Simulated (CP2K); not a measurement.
# CH4BFO (SMILES OBCF), step by step

We compute a structure relaxation (PM3), then vibrational wavenumbers of CH4BFO. 

The calculation is run with CP2K 2026.2.

## 1. Starting point

CH4BFO: 8 atoms, total charge 0, spin state singlet. As SMILES, `OBCF`. All atoms were displaced at random from a relaxed shape. The run starts from this shape.

Bond lengths: O1–B2 1.299 Å, B2–C3 1.541 Å, C3–F4 1.431 Å, O1–H5 1.008 Å, B2–H6 1.196 Å, C3–H7 1.099 Å, C3–H8 1.123 Å. Angles: O1–B2–C3 120.6°, B2–C3–F4 114.9°, O1–B2–H6 119.8°, C3–B2–H6 119.3°, B2–O1–H5 123.1°, B2–C3–H7 111.5°, B2–C3–H8 110.5°, F4–C3–H7 105.3°, F4–C3–H8 106.5°, H7–C3–H8 107.8°.

## 2. A geometry optimisation at PM3 (run 1)

Input file run.inp:

```
&FORCE_EVAL
  METHOD QS
  &DFT
    &QS
      METHOD PM3
      EPS_DEFAULT 1.0E-10
      &SE
        &COULOMB
          CUTOFF [angstrom] 50
          RC_RANGE [angstrom] 0
        &END COULOMB
        &EXCHANGE
          CUTOFF [angstrom] 50
          RC_RANGE [angstrom] 0
        &END EXCHANGE
      &END SE
    &END QS
    # no periodic images
    &POISSON
      PERIODIC NONE
      POISSON_SOLVER ANALYTIC
    &END POISSON
    &SCF
      SCF_GUESS ATOMIC
      EPS_SCF 1.0E-07
      MAX_SCF 100
      ADDED_MOS 4
      &DIAGONALIZATION
        ALGORITHM STANDARD
      &END DIAGONALIZATION
      &MIXING
        METHOD DIRECT_P_MIXING
        ALPHA 0.4
      &END MIXING
    &END SCF
    &PRINT
      &MOMENTS
        PERIODIC F
        REFERENCE COM
        MAX_MOMENT 1
      &END MOMENTS
      &MULLIKEN OFF
      &END MULLIKEN
      &HIRSHFELD OFF
      &END HIRSHFELD
    &END PRINT
  &END DFT
  # atoms, cell and kinds
  &SUBSYS
    &CELL
      ABC 11.7 13.6 12.9
      PERIODIC NONE
    &END CELL
    &COORD
      O     -0.213154     1.106518    -1.145652
      B      0.046204     0.600634     0.022089
      C     -0.060278    -0.918076     0.261271
      F      0.416348    -1.361675     1.535151
      H     -0.130238     2.090253    -1.351004
      H      0.463984     1.303521     0.895451
      H      0.522735    -1.483706    -0.479098
      H     -1.129165    -1.253955     0.186131
    &END COORD
    &TOPOLOGY
      &CENTER_COORDINATES
      &END CENTER_COORDINATES
    &END TOPOLOGY
  &END SUBSYS
&END FORCE_EVAL

&MOTION
  &GEO_OPT
    OPTIMIZER BFGS
    MAX_ITER 100
    MAX_FORCE 1.0E-04
    RMS_FORCE 6.7E-05
  &END GEO_OPT
  # extra output
  &PRINT
    &TRAJECTORY
      &EACH
        GEO_OPT 1
      &END EACH
    &END TRAJECTORY
    &FORCES ON
      &EACH
        GEO_OPT 1
      &END EACH
    &END FORCES
    &RESTART OFF
    &END RESTART
    &RESTART_HISTORY OFF
    &END RESTART_HISTORY
  &END PRINT
&END MOTION

&GLOBAL
  PROJECT_NAME run
  RUN_TYPE GEO_OPT
  PRINT_LEVEL LOW
&END GLOBAL
```

Command:

```console
$ OMP_NUM_THREADS=1 cp2k.psmp -i run.inp > run.out 2>&1
```

Output:

```text
CP2K| version string:                                       CP2K version 2026.2
[...]
 GLOBAL| Method name                                                        CP2K
[...]
 GLOBAL| Run type                                                        GEO_OPT
[...]
                             - Atoms:                                          8
[...]
                             - Spherical basis functions:                     20
[...]
 Number of electrons:                                                         24
[...]
     1 P_Mix/Diag. 0.40E+00    0.0     0.78181054       -30.8132743076 -3.08E+01
[...]
  *** SCF run converged in    19 steps ***
[...]
 ENERGY| Total FORCE_EVAL ( QS ) energy [hartree]            -35.767037685427439
[...]
 OPT| Step number                                                              0
[...]
 OPT| Total energy [hartree]                                      -35.7670376854
[...]
 OPT| Step number                                                              8
[...]
 OPT| Total energy [hartree]                                      -35.7848931960
[...]
 OPT| Step number                                                              9
[...]
 OPT| Total energy [hartree]                                      -35.7848934897
[...]
 ***                    GEOMETRY OPTIMIZATION COMPLETED                      ***
[...]
     8 DIIS/Diag.  0.12E-06    0.0     0.00000010       -35.7848934897 -1.57E-12
  *** SCF run converged in     8 steps ***
  Core-core repulsion energy [eV]:                           1380.14493851591942
  Core Hamiltonian energy [eV]:                             -1609.95654779693245
  Two-electron integral energy [eV]:                        -1487.88972746386730
  Electronic energy [eV]:                                   -2353.90141152886599
  Total energy [eV]:                                         -973.75647301294680
  Atomic reference energy [eV]:                               968.22670502963183
  Heat of formation [kcal/mol]:                              -127.51948918188248
[...]
 SE_DIPOLE| Moment [Debye]          0.26872136      -1.61766736       1.12827551
 SE_DIPOLE| Derivative [a.u.]       0.00000000       0.00000000       0.00000000
 ENERGY| Total FORCE_EVAL ( QS ) energy [hartree]            -35.784893489653612
[...]
```

Wall time 1.7 s (1 thread of Intel Xeon Platinum 8259CL at 2.50GHz (Skylake/Cascade Lake), shared host); peak memory 0.18 GiB.

The path in brief:

```csv
step,energy from the first frame kept (eV),largest force (eV/Å)
1,0.0000,1.7382
2,-0.0477,0.5468
3,-0.0558,0.1345
4,-0.0568,0.0782
5,-0.0574,0.0292
6,-0.0574,0.0301
7,-0.0575,0.0177
8,-0.0575,0.0076
9,-0.0575,0.0055
10,-0.0575,0.0055
```

After the run. Bond lengths: O1–B2 1.349 Å, B2–C3 1.588 Å, C3–F4 1.355 Å, O1–H5 0.946 Å, B2–H6 1.198 Å, C3–H7 1.098 Å, C3–H8 1.098 Å. Angles: O1–B2–C3 113.8°, B2–C3–F4 112.6°, O1–B2–H6 124.8°, C3–B2–H6 121.5°, B2–O1–H5 108.6°, B2–C3–H7 110.7°, B2–C3–H8 110.0°, F4–C3–H7 107.3°, F4–C3–H8 107.4°, H7–C3–H8 108.7°.

## 3. The harmonic vibrations at PM3 (run 2)

Input file cp2k_ase.py:

```python
import numpy as np
from ase import Atoms
from ase.calculators.cp2k import CP2K
from ase.vibrations import Vibrations
from ase.thermochemistry import IdealGasThermo

atoms = Atoms(['O', 'B', 'C', 'F', 'H', 'H', 'H', 'H'],
              positions=[(5.909528, 7.544239, 5.155214),
                         (6.245490, 7.135529, 6.396588),
                         (6.096520, 5.570213, 6.617223),
                         (6.535381, 5.171667, 7.836106),
                         (6.020552, 8.482637, 5.105698),
                         (6.620739, 7.857636, 7.275101),
                         (6.673071, 5.016358, 5.864774),
                         (5.040889, 5.279045, 6.537098)])
atoms.set_cell([11.6, 13.5, 12.7])
atoms.center()
cp2k_input = """
&FORCE_EVAL
   METHOD QS
   &DFT
      &QS
         METHOD PM3
         EPS_DEFAULT 1.0E-10
         &SE
            &COULOMB
               CUTOFF [angstrom] 50
               RC_RANGE [angstrom] 0
            &END COULOMB
            &EXCHANGE
               CUTOFF [angstrom] 50
               RC_RANGE [angstrom] 0
            &END EXCHANGE
         &END SE
      &END QS
      &POISSON
         PERIODIC NONE
         POISSON_SOLVER ANALYTIC
      &END POISSON
      &SCF
         SCF_GUESS ATOMIC
         EPS_SCF 1.0E-08
         MAX_SCF 100
         ADDED_MOS 4
         &DIAGONALIZATION
            ALGORITHM STANDARD
         &END DIAGONALIZATION
         &MIXING
            METHOD DIRECT_P_MIXING
            ALPHA 0.4
         &END MIXING
      &END SCF
      &PRINT
         &MOMENTS
            PERIODIC F
            REFERENCE COM
            MAX_MOMENT 1
         &END MOMENTS
         &MULLIKEN OFF
         &END MULLIKEN
         &HIRSHFELD OFF
         &END HIRSHFELD
      &END PRINT
   &END DFT
   &SUBSYS
   &END SUBSYS
&END FORCE_EVAL
"""
cp2k = CP2K(command="cp2k.psmp -s", label="run", inp=cp2k_input, basis_set=None, basis_set_file=None, potential_file=None, pseudo_potential=None, xc=None, cutoff=None, max_scf=None, charge=None, uks=False,
            force_eval_method=None, print_level="LOW", poisson_solver=None, stress_tensor=False)
atoms.calc = cp2k
energy = atoms.get_potential_energy()
print(f"energy {energy:.6f} eV")
vib = Vibrations(atoms, delta=0.005)
vib.run()
vib.summary()
modes = vib.get_energies()[-18:]
thermo = IdealGasThermo(vib_energies=modes, potentialenergy=energy, atoms=atoms, geometry="nonlinear", symmetrynumber=1, spin=0, ignore_imag_modes=True)
thermo.get_gibbs_energy(temperature=298.15, pressure=101325.0)
```

Command:

```console
$ OMP_NUM_THREADS=1 python cp2k_ase.py
```

Output:

```text
energy -973.756473 eV
---------------------
  #    meV     cm^-1
---------------------
  0    1.5i     12.5i
  1    0.7i      5.5i
  2    0.3i      2.3i
  3    0.0       0.0
  4    0.0       0.0
  5    0.0       0.3
  6    5.0      40.1
  7   38.1     306.9
  8   50.0     403.1
  9   61.3     494.6
 10   83.0     669.6
 11   98.7     796.3
 12  105.9     853.8
 13  117.0     943.4
 14  129.6    1044.9
 15  140.5    1132.9
 16  147.4    1188.9
 17  162.0    1306.6
 18  167.6    1352.2
 19  188.8    1523.0
 20  323.5    2609.3
 21  372.4    3003.8
 22  378.6    3053.6
 23  487.7    3933.4
---------------------
Zero-point energy: 1.529 eV
Enthalpy components at T = 298.15 K:
===============================
Enthalpy components at T = 298.15 K:
===============================
E_pot               -973.756 eV
E_ZPE                  1.529 eV
Cv_trans (0->T)        0.039 eV
Cv_rot (0->T)          0.039 eV
Cv_vib (0->T)          0.060 eV
-------------------------------
U                   -972.091 eV
===============================
(C_v -> C_p)           0.026 eV
-------------------------------
H                   -972.065 eV
===============================

Entropy components at T = 298.15 K and P = 101325.0 Pa:
=================================================
{"":15s}{"S":13s}     {"T*S:13s}
S_trans (1 bar)    0.0016614 eV/K        0.495 eV
S_rot              0.0010398 eV/K        0.310 eV
S_elec             0.0000000 eV/K        0.000 eV
S_vib              0.0004047 eV/K        0.121 eV
S (1 bar -> P)    -0.0000011 eV/K       -0.000 eV
-------------------------------------------------
S                  0.0031047 eV/K        0.926 eV
=================================================

Free energy components at T = 298.15 K and P = 101325.0 Pa:
=======================
    H       -972.065 eV
 -T*S         -0.926 eV
-----------------------
    G       -972.991 eV
=======================
```

run.out:

```text
CP2K| version string:                                       CP2K version 2026.2
 CP2K| Input file name                                                   run.inp

[... 84 lines left out ...]
  Step     Update method      Time    Convergence         Total energy    Change
[... 59 lines left out ...]
  Step     Update method      Time    Convergence         Total energy    Change
[... 57 lines left out ...]
  Step     Update method      Time    Convergence         Total energy    Change
[... 52 lines left out ...]
  Step     Update method      Time    Convergence         Total energy    Change
[... 57 lines left out ...]
  Step     Update method      Time    Convergence         Total energy    Change
[... 57 lines left out ...]
  Step     Update method      Time    Convergence         Total energy    Change
[... 58 lines left out ...]
  Step     Update method      Time    Convergence         Total energy    Change
[... 30 lines left out ...]
  *** SCF run converged in    28 steps ***

  Core-core repulsion energy [eV]:                           1380.86605373709472
  Core Hamiltonian energy [eV]:                             -1609.94640565875943
  Two-electron integral energy [eV]:                        -1489.35133730074085
  Electronic energy [eV]:                                   -2354.62207430912986

  Total energy [eV]:
```

Run time: 6.9 s. Hardware: 1 thread of Intel Xeon Platinum 8259CL at 2.50GHz (Skylake/Cascade Lake), shared host; peak memory 0.18 GiB.

## 4. Summary of results

| quantity | value |
| --- | --- |
| run 1, PM3: total energy at the end | -35.78489 Eh |
| run 1, PM3: dipole moment | 1.99 D |
| run 1, PM3: heat of formation | -127.5 kcal/mol |
| run 2, PM3: lowest harmonic wavenumber | 40 cm⁻¹ |
| run 2, PM3: highest harmonic wavenumber | 3933 cm⁻¹ |
| run 2, PM3: zero-point energy | 147.5 kJ/mol |
| run 2, PM3: ideal-gas entropy at 298.15 K (symmetry number 1 as used) | 71.6 cal/(mol K) |

The optimisation (run 1, PM3) took 9 steps. All 18 modes (run 2, PM3) are real, so the shape is a minimum at this level.
